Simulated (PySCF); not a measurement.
# C6O6Pt (+2): ligand-field states, spin distribution

Wanted: ligand-field states, spin distribution for C6O6Pt (+2).

Computed with PySCF 2.14.0 and routines of our own; the level stands in each step. Atoms count from 0.

## Step 1: The system as given

13 atoms, charge 2, states of the metal's open shell are computed; geometry from: model geometry, bond lengths from ionic radii.

## Step 2: Ligand-field states: state-averaged CASSCF

The job: settings as JSON, then the geometry in Å.

```
{"job": {"kind": "lf", "basis": {"metal": "x2c-TZVPall", "ligand": "x2c-SVPall"}, "nevpt": true}, "charge": 2, "metal": "Pt", "open_shell": "d8"}
Pt     0.000000     0.000000     0.000000
C      0.000000     0.000000     2.160000
O      0.000000     0.000000     3.300000
C      0.000000     0.000000    -2.160000
O      0.000000     0.000000    -3.300000
C      2.160000     0.000000     0.000000
O      3.300000     0.000000     0.000000
C     -2.160000     0.000000     0.000000
O     -3.300000     0.000000     0.000000
C      0.000000     2.160000     0.000000
O      0.000000     3.300000     0.000000
C     -0.000000    -2.160000     0.000000
O     -0.000000    -3.300000     0.000000
```

With the program's defaults for keys left out, this is: state-averaged CASSCF of the metal d shell, SC-NEVPT2 on the averaged canonical orbitals, state-interaction spin-orbit coupling.

Launch:

```sh
$ OMP_NUM_THREADS=1 python lf_run.py task.json out
```

One launch serves the whole session: the jobs run in the order shown.

The log of the run:

```text
basis functions 249, electrons 160, active (8e, 5o)
stage 1: DIIS on the effective Fock matrix, level shift 0.30
cycle   1  E = -19087.1417858681  dE = -1.909e+04  max|g| = 1.653e+00
cycle   2  E = -19088.1504378226  dE = -1.009e+00  max|g| = 5.583e-01
cycle   3  E = -19087.8780898961  dE =  2.723e-01  max|g| = 3.912e-01
cycle   4  E = -19088.3672537664  dE = -4.892e-01  max|g| = 8.326e-02
cycle   5  E = -19088.3971843512  dE = -2.993e-02  max|g| = 2.100e-02
cycle   6  E = -19088.3983425597  dE = -1.158e-03  max|g| = 1.380e-02
cycle   7  E = -19088.3989867030  dE = -6.441e-04  max|g| = 4.562e-03
cycle   8  E = -19088.3990783124  dE = -9.161e-05  max|g| = 2.406e-03
cycle   9  E = -19088.3991029051  dE = -2.459e-05  max|g| = 1.089e-03
cycle  10  E = -19088.3991070496  dE = -4.144e-06  max|g| = 3.819e-04
cycle  11  E = -19088.3991076020  dE = -5.524e-07  max|g| = 2.759e-04
cycle  12  E = -19088.3991078858  dE = -2.838e-07  max|g| = 1.954e-04
cycle  13  E = -19088.3991079773  dE = -9.155e-08  max|g| = 7.310e-05
cycle  14  E = -19088.3991079951  dE = -1.779e-08  max|g| = 4.052e-05
cycle  15  E = -19088.3991079989  dE = -3.838e-09  max|g| = 1.617e-05
cycle  16  E = -19088.3991079997  dE = -8.004e-10  max|g| = 6.906e-06
converged average energy = -19088.3991079997

 mult deg   label        CASSCF/cm-1   NEVPT2/cm-1
   3   1   3A2g                0.0           0.0
   1   2   1Eg             10327.6        8136.4
   1   1   1A1g            19783.8       15742.6
   3   3   3T2g            36361.6       42851.9
   3   3   3T1g            43782.4       48614.1
   1   3   1T2g            45959.9       50760.6
   1   3   1T1g            49155.6       53370.7
   3   3   3T1g            75228.8       86607.5
   1   3   1T2g            85210.7       95721.7
   1   2   1Eg             85254.8       95813.0
   1   1   1A1g           101701.0      108679.5

spin-orbit levels / cm-1
      0.00  x3  3A2g 0.98
   7922.18  x2  1Eg 0.97
  15595.75  x1  1A1g 0.97 3T1g 0.03
  40909.81  x2  3T2g 0.79 3T1g 0.20
  41315.56  x3  3T2g 0.85 3T1g 0.09 1T1g 0.05
  43219.61  x3  3T2g 0.71 3T1g 0.18 1T2g 0.09
  45805.81  x1  3T2g 1.00
  49280.27  x3  3T1g 0.57 3T2g 0.26 1T2g 0.14
  50337.67  x3  3T1g 0.83 3T2g 0.12 1T1g 0.05
  50623.45  x1  3T1g 0.95 1A1g 0.03
  50878.46  x2  3T1g 0.77 3T2g 0.18
  52659.60  x3  1T2g 0.74 3T1g 0.24
  55135.88  x3  1T1g 0.90 3T1g 0.08
  83657.45  x1  3T1g 0.93 1A1g 0.06
  86763.01  x3  3T1g 0.99
  89075.87  x3  3T1g 0.86 1T2g 0.12
  89199.28  x2  3T1g 0.91 1Eg 0.07
  98175.06  x2  1Eg 0.91 3T1g 0.07
  98336.15  x3  1T2g 0.87 3T1g 0.11
 111874.94  x1  1A1g 0.93 3T1g 0.06
```

It took 90 s on 1 thread of Arm Neoverse N1, shared host; peak memory 0.79 GiB.

Warnings kept with the result: strongly covalent, metal-shell active space is small for this complex.

Key values:

```tsv
quantity	value
spin-orbit constant ζ	3988 cm⁻¹
```

Powder susceptibility:

```tsv
T (K)	χT (cm³ K/mol)	μ(eff)
2	1.218	3.12
5	1.218	3.12
10	1.218	3.12
20	1.218	3.12
30	1.218	3.12
50	1.219	3.12
75	1.219	3.12
100	1.220	3.12
150	1.221	3.12
200	1.222	3.13
250	1.223	3.13
300	1.224	3.13
```

The fields below are evaluated on a grid from the run's orbitals.

The spin density lies nearest to Pt0 67 %.

## Step 3: Spin distribution: unrestricted DFT, spin states

The job, as its differences from that of step 2:

```diff
@@ -1,2 +1,2 @@
-{"job": {"kind": "lf", "basis": {"metal": "x2c-TZVPall", "ligand": "x2c-SVPall"}, "nevpt": true}, "charge": 2, "metal": "Pt", "open_shell": "d8"}
+{"job": {"kind": "spin", "xc": "B3LYP"}, "charge": 2, "metal": "Pt", "open_shell": "d8"}
 Pt     0.000000     0.000000     0.000000
```

With the program's defaults for keys left out, this is: unrestricted DFT energies of the spin multiplicities at one geometry, beside CASSCF and NEVPT2 of the metal shell.

The log of the run:

```text
multiplicity 3
final grid: 150088 points
cycle   1  E = -19095.2275397710  dE = -7.160e-02  |g| = 4.386e-01  |ddm| = 7.763e-01
cycle   2  E = -19095.0638708811  dE =  1.637e-01  |g| = 8.322e-01  |ddm| = 7.544e-01
cycle   3  E = -19095.2697415702  dE = -2.059e-01  |g| = 1.250e-01  |ddm| = 5.364e-01
cycle   4  E = -19095.2730178891  dE = -3.276e-03  |g| = 7.726e-02  |ddm| = 9.016e-02
cycle   5  E = -19095.2751661699  dE = -2.148e-03  |g| = 7.081e-03  |ddm| = 5.680e-02
cycle   6  E = -19095.2752064387  dE = -4.027e-05  |g| = 1.722e-03  |ddm| = 9.656e-03
cycle   7  E = -19095.2752149711  dE = -8.532e-06  |g| = 7.633e-04  |ddm| = 5.127e-03
cycle   8  E = -19095.2752166877  dE = -1.717e-06  |g| = 3.689e-04  |ddm| = 2.621e-03
cycle   9  E = -19095.2752168597  dE = -1.720e-07  |g| = 1.386e-04  |ddm| = 8.952e-04
converged SCF energy = -19095.2752168597
multiplicity 1
final grid: 150088 points
cycle   1  E = -19095.1825586652  dE = -8.497e-02  |g| = 4.482e-01  |ddm| = 9.315e-01
cycle   2  E = -19094.9890732716  dE =  1.935e-01  |g| = 8.781e-01  |ddm| = 7.983e-01
cycle   3  E = -19095.2283636435  dE = -2.393e-01  |g| = 1.185e-01  |ddm| = 5.680e-01
cycle   4  E = -19095.2319251419  dE = -3.561e-03  |g| = 6.135e-02  |ddm| = 7.968e-02
cycle   5  E = -19095.2332132348  dE = -1.288e-03  |g| = 1.023e-02  |ddm| = 4.733e-02
cycle   6  E = -19095.2332493449  dE = -3.611e-05  |g| = 6.912e-03  |ddm| = 1.889e-02
cycle   7  E = -19095.2332713042  dE = -2.196e-05  |g| = 1.839e-03  |ddm| = 1.013e-02
cycle   8  E = -19095.2332801992  dE = -8.895e-06  |g| = 1.493e-03  |ddm| = 1.568e-02
cycle   9  E = -19095.2333022786  dE = -2.208e-05  |g| = 1.287e-03  |ddm| = 5.090e-02
cycle  10  E = -19095.2333207202  dE = -1.844e-05  |g| = 8.631e-04  |ddm| = 1.025e-01
cycle  11  E = -19095.2333209141  dE = -1.939e-07  |g| = 3.461e-04  |ddm| = 1.022e-02
converged SCF energy = -19095.2333209141
```

Wall time 3.4 min (1 thread of Arm Neoverse N1, shared host); peak memory 0.99 GiB.

## Step 4: Ligand-field states: state-averaged CASSCF (shift 0)

The job, as its differences from that of step 3:

```diff
@@ -1,2 +1,2 @@
-{"job": {"kind": "spin", "xc": "B3LYP"}, "charge": 2, "metal": "Pt", "open_shell": "d8"}
+{"job": {"kind": "lf", "basis": {"metal": "x2c-TZVPall", "ligand": "x2c-SVPall"}, "nevpt": true, "shift": 0}, "charge": 2, "metal": "Pt", "open_shell": "d8"}
 Pt     0.000000     0.000000     0.000000
```

Level: state-averaged CASSCF of the metal d shell, SC-NEVPT2 on the averaged canonical orbitals, state-interaction spin-orbit coupling.

The log of the run:

```text
basis functions 249, electrons 160, active (8e, 5o)
stage 1: DIIS on the effective Fock matrix, level shift 0.00
cycle   1  E = -19087.1417858681  dE = -1.909e+04  max|g| = 1.653e+00
cycle   2  E = -19087.7441546341  dE = -6.024e-01  max|g| = 6.395e-01
cycle   3  E = -19087.5192277493  dE =  2.249e-01  max|g| = 4.528e-01
cycle   4  E = -19088.3874881682  dE = -8.683e-01  max|g| = 3.622e-02
cycle   5  E = -19088.3700565534  dE =  1.743e-02  max|g| = 6.249e-02
cycle   6  E = -19088.3936636475  dE = -2.361e-02  max|g| = 2.834e-02
cycle   7  E = -19088.3980378650  dE = -4.374e-03  max|g| = 1.374e-02
cycle   8  E = -19088.3988189444  dE = -7.811e-04  max|g| = 6.508e-03
cycle   9  E = -19088.3990772683  dE = -2.583e-04  max|g| = 2.349e-03
cycle  10  E = -19088.3990774191  dE = -1.508e-07  max|g| = 2.057e-03
cycle  11  E = -19088.3991065637  dE = -2.914e-05  max|g| = 3.978e-04
cycle  12  E = -19088.3991079159  dE = -1.352e-06  max|g| = 1.130e-04
cycle  13  E = -19088.3991079965  dE = -8.057e-08  max|g| = 2.440e-05
cycle  14  E = -19088.3991079986  dE = -2.121e-09  max|g| = 2.204e-05
cycle  15  E = -19088.3991079990  dE = -3.565e-10  max|g| = 1.620e-05
cycle  16  E = -19088.3991079999  dE = -9.750e-10  max|g| = 1.151e-06
converged average energy = -19088.3991079999

 mult deg   label        CASSCF/cm-1   NEVPT2/cm-1
   3   1   3A2g                0.0           0.0
   1   2   1Eg             10327.4        8128.7
   1   1   1A1g            19783.6       15723.7
   3   3   3T2g            36361.5       42846.2
   3   3   3T1g            43782.2       48604.9
   1   3   1T2g            45959.6       50751.4
   1   3   1T1g            49155.3       53364.8
   3   3   3T1g            75228.7       86593.4
   1   3   1T2g            85210.5       95712.6
   1   2   1Eg             85254.6       95805.7
   1   1   1A1g           101700.8      108681.3

spin-orbit levels / cm-1
      0.00  x3  3A2g 0.98
   7914.63  x2  1Eg 0.97
  15577.31  x1  1A1g 0.97 3T1g 0.03
  40903.52  x2  3T2g 0.79 3T1g 0.20
  41309.65  x3  3T2g 0.85 3T1g 0.09 1T1g 0.05
  43213.13  x3  3T2g 0.71 3T1g 0.18 1T2g 0.09
  45800.29  x1  3T2g 1.00
  49272.09  x3  3T1g 0.57 3T2g 0.26 1T2g 0.14
  50329.15  x3  3T1g 0.83 3T2g 0.12 1T1g 0.05
  50614.07  x1  3T1g 0.95 1A1g 0.03
  50869.99  x2  3T1g 0.77 3T2g 0.18
  52650.57  x3  1T2g 0.74 3T1g 0.24
  55129.81  x3  1T1g 0.90 3T1g 0.08
  83644.50  x1  3T1g 0.93 1A1g 0.06
  86749.11  x3  3T1g 0.99
  89062.59  x3  3T1g 0.86 1T2g 0.12
  89185.92  x2  3T1g 0.91 1Eg 0.07
  98167.33  x2  1Eg 0.91 3T1g 0.07
  98326.70  x3  1T2g 0.87 3T1g 0.11
 111875.85  x1  1A1g 0.93 3T1g 0.06
```

It took 81 s on 1 thread of Arm Neoverse N1, shared host; peak memory 0.86 GiB.

Warnings kept with the result: strongly covalent, metal-shell active space is small for this complex.

Key values:

```tsv
quantity	value
spin-orbit constant ζ	3988 cm⁻¹
```

Powder susceptibility:

```tsv
T (K)	χT (cm³ K/mol)	μ(eff)
2	1.218	3.12
20	1.218	3.12
100	1.220	3.12
300	1.224	3.13
```

## Step 5: The runs side by side

From the NEVPT2 states (cm⁻¹; the spread is that of the fitted one-electron ligand-field levels):

```tsv
step	setting	ground state	next state	orbital spread	Racah B	ζ	μ(eff), 300 K
2	as given	3A2g	1Eg at 8136	43109	658	3988	3.13
4	shift 0	3A2g	1Eg at 8129	43108	658	3988	3.13
```

## Step 6: Outcome

| quantity | value |
| --- | --- |
| spin-orbit constant ζ (step 2, state-averaged CASSCF) | 3988 cm⁻¹ |
| ground multiplicity, μ(eff) at 300 K (step 2, 6 donors at 2.16 Å) | 3, 3.13 μB |
| ground multiplicity, μ(eff) at 300 K (step 4, 6 donors at 2.16 Å) | 3, 3.13 μB |

In words: In step 2, χT goes from 1.22 at 2 K to 1.22 cm³ K/mol at 300 K: nearly flat, so one level governs the whole range. The bonding is strongly covalent, and an active space of the metal's shell alone is small for it, so these values are rough.
